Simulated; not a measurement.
# InTe4W: a trial structure relaxed, part 3 of 4

Where does this trial cell of InTe4W go when cell and atoms are let free?

DFT PBE, scalar-relativistic, plane waves, PAW. Earlier steps stand in the parts before.

## 4. Coarse relaxation, continued

The end of the coarse run is made exact in the group found at a tolerance of 0.06 Å and reduced to its primitive cell.

The input, input.yaml:

```yaml
crystal:
  lattice:
    - [8.7577631987, 0.0, 0.0]
    - [-4.3788815993, 7.5844454104, 0.0]
    - [0.0, 0.0, 3.3676548803]
  atoms:
    - { symbol: In, position: [0.6666666667, 0.3333333333, 0.0] }
    - { symbol: Te, position: [0.3333333333, 0.6666666667, 0.0] }
    - { symbol: Te, position: [0.7161551133, 0.8580775567, 0.5] }
    - { symbol: Te, position: [0.1419224433, 0.8580775567, 0.5] }
    - { symbol: Te, position: [0.1419224433, 0.2838448867, 0.5] }
    - { symbol: W, position: [0.0, 0.0, 0.0] }
basis:
  ecutwfc: 420
kpoints:
  mp_grid: { grid: [3, 3, 6] }
hamiltonian:
  xc: pbe
scf:
  occupations: { method: gaussian, width: 0.1 }
  lower_state_search: "off"
output:
  forces: true
  stress: true
  eigenvalues: true
relax:
  adjacent_minimum: "off"
  f_tol: 0.04
  max_steps: 70
  cell: { stress_tol: 0.4 }
```

Started as:

```bash
> dft run input.yaml --threads 1 --pin off --max-ram 2560MiB --backend cpu --events-out ev --progress --plain --runs-dir out
```

What it wrote:

```text
Warning: RAYON_NUM_THREADS=1 ignored (pool sized by the plan → 1); use --threads N
Engine: dft, x86_64-unknown-linux-gnu
Pseudopotentials: kind: paw
Pseudopotential: In, paw, valence charge 13, recommended cutoff 420 eV (normal), In.paw
Pseudopotential: Te, paw, valence charge 16, recommended cutoff 420 eV (normal), Te.paw
Pseudopotential: W, paw, valence charge 14, recommended cutoff 420 eV (normal), W.paw
Functional definition: PBE
  parameter kappa = 0.804
  parameter beta = 0.06672455060314922
  exchange = pbe_x(kappa = kappa, mu = beta*pi^2/3)
  correlation = pbe_c(beta = beta)
Crystal: 6 atoms, lattice volume = 223.689 Å³
Basis set: ecut = 420 eV, 4397 PW (Γ), exchange–correlation on 120×120×48 points (8 copies of the dense FFT grid, shifted against one another)
Bands: 55, of which v1, the nominal top of the filled ones, is band 46 counted from 1 (45 counted from 0)
Symmetry: 12 space group operations
Space group: P-6m2 (ITA 187), of the structure as read, at distance tolerance 6.1e-5 Å
k-points: 12 of 54 (time reversal used)
Non-local potential: In, projectors of the file, l = 0: 2, l = 1: 2, l = 2: 2, l = 3: 2
Non-local potential: Te, projectors of the file, l = 0: 2, l = 1: 2, l = 2: 2, l = 3: 2
Non-local potential: W, projectors of the file, l = 0: 3, l = 1: 2, l = 2: 2, l = 3: 1
PAW form: soft (Blöchl's): semilocal exchange-correlation on the pseudo side does not see the compensation charge
PAW one-centre angular grid: In, 590 points (default); XC on 64 Gauss nodes
PAW one-centre angular grid: Te, 590 points (default); XC on 64 Gauss nodes
PAW one-centre angular grid: W, 590 points (default); XC on 64 Gauss nodes
Initial density: superposition of atomic densities (neutral atoms: chi_scale 0, normalization atom), corrected by the library's trained network
Initial wavefunctions: pseudopotential atomic-orbital guess
Functional: x = pbe(κ = 0.804, μ = 0.2195149727645171), c = pbe(β = 0.06672455060314922)
SCF iter   1: F=—  HF=-43900.517725 eV  |F-HF|=—  |Δ(HF+E_count)|=         —  Δρ=9.39e-3  dr2=7.94e-1  ethr=1.77e-3  ⟨swp⟩=8.7  Hψ=2658  notcnv=0
preconditioner: auto → LDOS  [metal: Δε(μ)=0.034 eV  Ē_g=9.403 eV  σ=0.100 eV  W_gap=0.19  n_scr=44 (ndim 8)  ℏωp=16.3 eV  f_vac=0.151  D(μ)=3.03/eV (n_scr^D=12)  β→1.0]
SCF iter   2: F=—  HF=-43900.435165 eV  |F-HF|=—  |Δ(HF+E_count)|=   8.26e-2  Δρ=6.04e-3  dr2=3.10e-1  ethr=8.72e-4  ⟨swp⟩=3.1  Hψ=1056  notcnv=0  defer=33
SCF iter   3: F=—  HF=-43900.400241 eV  |F-HF|=—  |Δ(HF+E_count)|=   3.49e-2  Δρ=8.63e-4  dr2=5.72e-3  ethr=3.40e-4  ⟨swp⟩=2.4  Hψ=853  notcnv=0  defer=31
SCF iter   4: F=—  HF=-43900.399399 eV  |F-HF|=—  |Δ(HF+E_count)|=   8.42e-4  Δρ=2.36e-4  dr2=1.45e-4  ethr=6.29e-6  ⟨swp⟩=2.1  Hψ=961  notcnv=0  defer=29
SCF iter   5: F=—  HF=-43900.399398 eV  |F-HF|=—  |Δ(HF+E_count)|=   9.79e-7  Δρ=9.55e-5  dr2=2.13e-5  ethr=1.59e-7  ⟨swp⟩=2.0  Hψ=881  notcnv=0  defer=29
SCF iter   6: F=—  HF=-43900.399466 eV  |F-HF|=—  |Δ(HF+E_count)|=   6.83e-5  Δρ=3.00e-5  dr2=3.14e-6  ethr=2.34e-8  ⟨swp⟩=2.0  Hψ=888  notcnv=0  defer=29
SCF iter   7: F=—  HF=-43900.399467 eV  |F-HF|=—  |Δ(HF+E_count)|=   3.88e-7  Δρ=8.31e-6  dr2=1.90e-7  ethr=3.45e-9  ⟨swp⟩=2.0  Hψ=886  notcnv=0  defer=29
SCF iter   8: F=-43900.399467 eV  HF=-43900.399467 eV  |F-HF|=1.19e-8  |Δ(HF+E_count)|=   5.62e-8  Δρ=3.02e-6  dr2=3.06e-8  ethr=1.10e-10  ⟨swp⟩=12.2  Hψ=2784  notcnv=0
SCF 1 converged in 8 iterations: F = -43900.399467 eV  dr2 = 3.06e-8
relax step   1: F+E_penalty+E_count = -43900.39946677 eV  Δ(F+E_penalty+E_count) = +0.000e0 eV  max|allowed force component| = 1.119e-1 eV/Å  Δτ_max = 0.0000 Å  P = +0.106 GPa  Ω = 223.689 Å³  (8 SCF iters, dr2 threshold 1.00e-7 eV, accepted)
Crystal: 6 atoms, lattice volume = 225.695 Å³
Basis set: ecut = 420 eV, 4421 PW (Γ), exchange–correlation on 120×120×48 points (8 copies of the dense FFT grid, shifted against one another)
Initial density: handed on by an earlier stage of this run
Initial wavefunctions: those handed on with the density
iter 1 solved again at ethr=5.93e-6 eV; its pass at ethr=3.10e-3 eV (dr2=5.40e-3 eV) is discarded
SCF iter   1: F=—  HF=-43900.402711 eV  |F-HF|=—  |Δ(HF+E_count)|=         —  Δρ=1.12e-3  dr2=5.58e-3  ethr=5.93e-6  ⟨swp⟩=1.9  Hψ=3014  notcnv=0
preconditioner: auto → LDOS  [insulator: Δε(μ)=0.111 eV  Ē_g=9.432 eV  σ=0.100 eV  W_gap=0.56  n_scr=44 (ndim 8)  ℏωp=16.2 eV  f_vac=0.165  D(μ)=4.40/eV (n_scr^D=20)  ε∞_Penn≈4.0  β→1.0]
SCF iter   2: F=—  HF=-43900.401875 eV  |F-HF|=—  |Δ(HF+E_count)|=   8.36e-4  Δρ=3.82e-4  dr2=6.60e-4  ethr=5.93e-6  ⟨swp⟩=2.0  Hψ=826  notcnv=0
SCF iter   3: F=—  HF=-43900.401768 eV  |F-HF|=—  |Δ(HF+E_count)|=   1.06e-4  Δρ=1.97e-4  dr2=1.21e-4  ethr=7.26e-7  ⟨swp⟩=2.0  Hψ=1165  notcnv=0
SCF iter   4: F=—  HF=-43900.401788 eV  |F-HF|=—  |Δ(HF+E_count)|=   2.01e-5  Δρ=3.06e-5  dr2=5.20e-6  ethr=1.33e-7  ⟨swp⟩=2.0  Hψ=1158  notcnv=0
SCF iter   5: F=-43900.401788 eV  HF=-43900.401788 eV  |F-HF|=7.18e-8  |Δ(HF+E_count)|=   6.61e-7  Δρ=1.16e-5  dr2=4.11e-7  ethr=6.59e-10  ⟨swp⟩=8.0  Hψ=2952  notcnv=0
SCF 2 converged in 5 iterations: F = -43900.401788 eV  dr2 = 4.11e-7
relax step   2: F+E_penalty+E_count = -43900.40178765 eV  Δ(F+E_penalty+E_count) = -2.321e-3 eV  max|allowed force component| = 1.208e-1 eV/Å  Δτ_max = 0.0241 Å  P = +0.262 GPa  Ω = 225.695 Å³  energy of the carried Pulay correction = -3.037e-4 eV  (5 SCF iters, dr2 threshold 6.00e-7 eV, accepted)
Crystal: 6 atoms, lattice volume = 226.670 Å³
Basis set: ecut = 420 eV, 4445 PW (Γ), exchange–correlation on 120×120×48 points (8 copies of the dense FFT grid, shifted against one another)
iter 1 solved again at ethr=2.30e-6 eV; its pass at ethr=3.10e-3 eV (dr2=2.10e-3 eV) is discarded
SCF iter   1: F=—  HF=-43900.404966 eV  |F-HF|=—  |Δ(HF+E_count)|=         —  Δρ=5.11e-4  dr2=1.87e-3  ethr=2.30e-6  ⟨swp⟩=2.6  Hψ=2929  notcnv=0
preconditioner: auto → LDOS  [insulator: Δε(μ)=0.102 eV  Ē_g=9.429 eV  σ=0.100 eV  W_gap=0.52  n_scr=44 (ndim 8)  ℏωp=16.2 eV  f_vac=0.168  D(μ)=4.05/eV (n_scr^D=18)  ε∞_Penn≈3.9  β→1.0]
SCF iter   2: F=—  HF=-43900.404800 eV  |F-HF|=—  |Δ(HF+E_count)|=   1.66e-4  Δρ=1.41e-4  dr2=1.01e-4  ethr=2.06e-6  ⟨swp⟩=2.0  Hψ=740  notcnv=0
SCF iter   3: F=—  HF=-43900.404833 eV  |F-HF|=—  |Δ(HF+E_count)|=   3.22e-5  Δρ=6.13e-5  dr2=1.78e-5  ethr=1.11e-7  ⟨swp⟩=2.0  Hψ=1189  notcnv=0
SCF iter   4: F=—  HF=-43900.404829 eV  |F-HF|=—  |Δ(HF+E_count)|=   3.99e-6  Δρ=1.46e-5  dr2=1.46e-6  ethr=1.95e-8  ⟨swp⟩=2.0  Hψ=850  notcnv=0
SCF iter   5: F=-43900.404828 eV  HF=-43900.404828 eV  |F-HF|=5.36e-8  |Δ(HF+E_count)|=   1.03e-7  Δρ=4.37e-6  dr2=8.20e-8  ethr=6.59e-10  ⟨swp⟩=7.2  Hψ=2611  notcnv=0
SCF 3 converged in 5 iterations: F = -43900.404828 eV  dr2 = 8.20e-8
relax step   3: F+E_penalty+E_count = -43900.40482841 eV  Δ(F+E_penalty+E_count) = -3.041e-3 eV  max|allowed force component| = 2.245e-2 eV/Å  Δτ_max = 0.0024 Å  P = +0.100 GPa  Ω = 226.670 Å³  energy of the carried Pulay correction = -4.497e-4 eV  (5 SCF iters, dr2 threshold 6.00e-7 eV, accepted)
Initial wavefunctions: pseudopotential atomic-orbital guess (no wavefunctions were taken with the density)
iter 1 solved again at ethr=5.84e-7 eV; its pass at ethr=3.10e-3 eV (dr2=5.32e-4 eV) is discarded
SCF iter   1: F=—  HF=-43900.404242 eV  |F-HF|=—  |Δ(HF+E_count)|=         —  Δρ=1.06e-4  dr2=8.49e-7  ethr=5.84e-7  ⟨swp⟩=3.7  Hψ=4307  notcnv=0
eigensolver tolerance schedule: the retry pair's looser diagonalisation over-reported the residual by 625.32 of it (diagonalisation noise at 0.13 of the residual, at the tolerance the schedule requests for it); recorded, not acted on — ethr = c·dr2/N_el stays at c = 1.0e-1
preconditioner: auto → LDOS  [insulator: Δε(μ)=0.105 eV  Ē_g=9.428 eV  σ=0.100 eV  W_gap=0.53  n_scr=44 (ndim 8)  ℏωp=16.2 eV  f_vac=0.167  D(μ)=4.17/eV (n_scr^D=18)  ε∞_Penn≈3.9  β→1.0]
SCF iter   2: F=—  HF=-43900.405293 eV  |F-HF|=—  |Δ(HF+E_count)|=   1.05e-3  Δρ=7.62e-6  dr2=3.46e-7  ethr=9.33e-10  ⟨swp⟩=2.8  Hψ=1292  notcnv=0
SCF iter   3: F=—  HF=-43900.405293 eV  |F-HF|=—  |Δ(HF+E_count)|=   4.80e-7  Δρ=3.43e-6  dr2=2.04e-8  ethr=3.80e-10  ⟨swp⟩=2.0  Hψ=913  notcnv=0
SCF iter   4: F=—  HF=-43900.405293 eV  |F-HF|=—  |Δ(HF+E_count)|=   4.35e-7  Δρ=1.28e-6  dr2=5.30e-9  ethr=4.22e-12  ⟨swp⟩=7.6  Hψ=2754  notcnv=0
SCF iter   5: F=-43900.405293 eV  HF=-43900.405293 eV  |F-HF|=5.52e-9  |Δ(HF+E_count)|=   1.70e-9  Δρ=5.05e-7  dr2=9.39e-10  ethr=4.22e-12  ⟨swp⟩=4.2  Hψ=2047  notcnv=0
SCF 4 converged in 5 iterations: F = -43900.405293 eV  dr2 = 9.39e-10
relax step   4: F+E_penalty+E_count = -43900.40529334 eV  Δ(F+E_penalty+E_count) = -4.649e-4 eV  max|allowed force component| = 2.245e-2 eV/Å  Δτ_max = 0.0000 Å  P = +0.099 GPa  Ω = 226.670 Å³  stress off target by 1.68e-1 GPa  SCF on the basis re-selected at this cell (its energy is not comparable with the rows above)  (5 SCF iters)
basis re-selected at this cell: Δ(F+E_penalty+E_count) = -4.649e-4 eV, ΔP = -0.000 GPa vs the last step (what re-selecting the basis moved, of the pressure what is left beyond the Pulay correction that the steps carried, after the strain that the cell walked since its last selection, with what the two solves' SCF thresholds leave and, on support functions, any second-order correction that the steps lacked; it is no measure of the basis error at this ecutwfc). This SCF's stress stands 1.68e-1 GPa from its target on what of the cell is left free (relax.cell.stress_tol is 4.00e-1 GPa) and its largest allowed force component is 2.25e-2 eV/Å (relax.f_tol is 4.00e-2 eV/Å): within both
SCF converged after 5 iterations
Free energy (F): -43900.405293 eV
Harris-Foulkes:  -43900.405293 eV  (|F-HF|=5.52e-9)
Internal energy: -43900.384454 eV  (E = F + TS)
E sigma→0 (E₀):  -43900.394874 eV
Entropy (-TS):   -0.020839 eV (-3.473 meV/atom)
Fermi energy:    7.185329 eV
--- Per-component energies (eV) ---
  E_band       = -1505.161614
  E_kinetic    = 1407.972371
  E_local      = -10247.349040  (includes V_loc(G=0)·N_el)
  E_nonlocal   = -872.701357
  E_hartree    = 5448.688534
  E_xc         = -976.567699
  E_vxc        = -750.104194  (∫ρ·V_xc dr)
  E_paw        = -31362.010337  (= ΣΔE_a)
  E_vpaw       = -1940.355997  (= ΣTr[D̂ρ^β])
  E_aug_tail   = -0.000765  (compensation charges beyond the density's cutoff)
  E_ewald      = -7298.416161
  E_smearing   = -0.020839  (= −TS)
  E_closure    = 0.000000  (closes the sum)
  Σ components = -43900.405293   (vs F -43900.405293, Δ=0.00e0)
--- Forces (eV/Å), atoms counted from 1 ---
  atom   1  In     0.00000000     0.00000000     0.00000000
  atom   2  Te    -0.00000000    -0.00000000    -0.00000000
  atom   3  Te    -0.01944415    -0.01122609     0.00000000
  atom   4  Te     0.01944415    -0.01122609     0.00000000
  atom   5  Te     0.00000000     0.02245218    -0.00000000
  atom   6  W      0.00000000     0.00000000     0.00000000
  max |Σ_I F_I| component: 5.78e-18 eV/Å
--- Stress (GPa, compression-positive) ---
        0.168424      -0.000000      -0.000000
       -0.000000       0.168424      -0.000000
       -0.000000      -0.000000      -0.039384
  P = ⅓ Tr σ = 0.0992 GPa (0.992 kbar)
--- Band table (eV; the first three rows and the last of 12) ---
  k-point 0: bands = ["-66.9894", "-31.3188", "-31.3188", "-31.1393", "-29.6110", "-29.6061", "-29.6061", "-29.5991", "-29.5965", "-29.5965", "-29.5622", "-29.5269", "-29.5269", "-29.5091", "-29.5091", "-29.5085", "-29.4759", "-29.4759", "-29.4712", "-29.4692", "-29.4573", "-29.4573", "-29.3704", "-29.3704", "-8.4754", "-8.4458", "-8.4458", "-8.3054", "-8.3054", "-5.5471", "-4.2517", "-4.2517", "-3.7988", "1.0881", "2.2950", "3.0787", "3.0787", "3.9225", "3.9225", "5.8407", "5.8407", "5.8891", "6.0395", "7.4329", "7.4329", "7.6440", "7.6440", "7.9021", "8.9691", "8.9691", "9.5743", "10.8694", "10.8694", "11.2767", "12.1781"]
  k-point 1: bands = ["-66.9885", "-31.3194", "-31.3194", "-31.1685", "-29.6026", "-29.5983", "-29.5983", "-29.5914", "-29.5914", "-29.5907", "-29.5732", "-29.5295", "-29.5295", "-29.5112", "-29.5112", "-29.5107", "-29.4757", "-29.4757", "-29.4710", "-29.4626", "-29.4580", "-29.4580", "-29.3703", "-29.3703", "-8.4431", "-8.4431", "-8.4067", "-8.3302", "-8.3302", "-5.2017", "-4.0264", "-4.0264", "-3.5134", "1.4490", "2.6737", "3.0804", "3.0804", "4.2326", "4.2326", "4.9107", "5.2618", "5.2618", "6.1558", "7.0045", "7.0045", "7.2370", "7.8894", "7.9457", "7.9457", "9.0394", "9.0394", "10.2883", "10.2883", "11.3350", "11.6432"]
  k-point 2: bands = ["-66.9867", "-31.3206", "-31.3206", "-31.2267", "-29.5985", "-29.5834", "-29.5834", "-29.5805", "-29.5805", "-29.5798", "-29.5733", "-29.5343", "-29.5343", "-29.5151", "-29.5151", "-29.5151", "-29.4756", "-29.4756", "-29.4706", "-29.4601", "-29.4601", "-29.4524", "-29.3700", "-29.3700", "-8.4377", "-8.4377", "-8.3794", "-8.3794", "-8.2685", "-4.2714", "-3.4792", "-3.4792", "-2.8782", "2.3515", "2.5339", "2.7744", "2.7744", "3.3563", "4.2058", "4.2058", "5.1726", "5.1726", "5.4624", "6.2826", "6.2826", "6.8046", "7.9082", "8.1830", "8.1830", "8.4589", "9.1280", "9.1280", "10.7364", "10.7364", "11.8076"]
  k-point 11: bands = ["-66.9858", "-31.3213", "-31.3213", "-31.2556", "-29.6058", "-29.5764", "-29.5764", "-29.5751", "-29.5744", "-29.5735", "-29.5632", "-29.5364", "-29.5364", "-29.5174", "-29.5170", "-29.5169", "-29.4758", "-29.4757", "-29.4704", "-29.4622", "-29.4614", "-29.4473", "-29.3699", "-29.3698", "-8.4350", "-8.4350", "-8.4036", "-8.4036", "-8.1989", "-3.3788", "-3.1992", "-3.1296", "-2.6934", "1.3808", "2.3273", "2.3670", "2.7851", "3.6485", "3.7522", "4.2481", "4.8884", "5.5138", "6.0288", "6.1926", "6.6764", "6.6818", "6.9549", "7.0685", "7.6584", "9.2254", "9.5457", "9.7354", "10.7394", "10.9091", "11.6472"]
--- Relaxed structure (3 steps of the walk, 3 accepted, 1 SCFs on fresh bases) ---
  F+E_penalty+E_count = -43900.40529334 eV   max|allowed force component| = 2.245e-2 eV/Å   (the final SCF, on the basis selected at the relaxed cell)
  cell:  # Å, volume = 226.6703 Å³
    - [8.818943332914866, -2.9069041851303857e-11, 1.0213848125677211e-18]
    - [-4.4094716664322595, 7.637428960854216, -5.106924062809452e-19]
    - [3.927568570498885e-19, -1.4245966927991176e-34, 3.3653548939845646]
  atoms:
    - { symbol: In, position: [0.6666666666666667, 0.3333333333333333, -4.333342374871281e-34] }
    - { symbol: Te, position: [0.33333333333333326, 0.6666666666666665, -1.700014430939334e-36] }
    - { symbol: Te, position: [0.7190185410928607, 0.8595092705464302, 0.5] }
    - { symbol: Te, position: [0.14049072945356966, 0.8595092705464301, 0.5] }
    - { symbol: Te, position: [0.14049072945356963, 0.2809814589071394, 0.5] }
    - { symbol: W, position: [-6.780263871823973e-17, 1.441084004966699e-17, 1.7027643473273473e-34] }
```

Run time: 2.2 min. Hardware: 1 thread of Intel Xeon at 2.50GHz (Skylake/Cascade Lake), shared host; peak memory 0.53 GiB.

The steps of the relaxation:

| step | energy from step 1 (eV/cell) | largest force component (eV/Å) | pressure (GPa) | volume (Å³) |
| --- | --- | --- | --- | --- |
| 1 | 0.0000 | 0.1119 | 0.11 | 223.69 |
| 2 | -0.0023 | 0.1208 | 0.26 | 225.70 |
| 3 | -0.0054 | 0.0224 | 0.10 | 226.67 |
| 4 | -0.0058 | 0.0225 | 0.10 | 226.67 |

Step 1 is the start. Step 4 repeats the geometry before it on a plane-wave basis chosen anew for that cell, so its energy need not be comparable with the rows above.

|  | before | after | change |
| --- | --- | --- | --- |
| a (Å) | 8.758 | 8.819 | +0.7 % |
| b (Å) | 8.758 | 8.819 | +0.7 % |
| c (Å) | 3.368 | 3.365 | -0.1 % |
| volume (Å³/atom) | 37.28 | 37.78 | +1.3 % |
| shortest distance (Å) | 2.733 | 2.727 | -0.2 % |
| space group (0.01 Å) | P-6m2 | P-6m2 | same |

Forces and stress were held to the start's 12 operations: a distortion of lower symmetry was not tested.

(Part 3 of 4 ends here.)
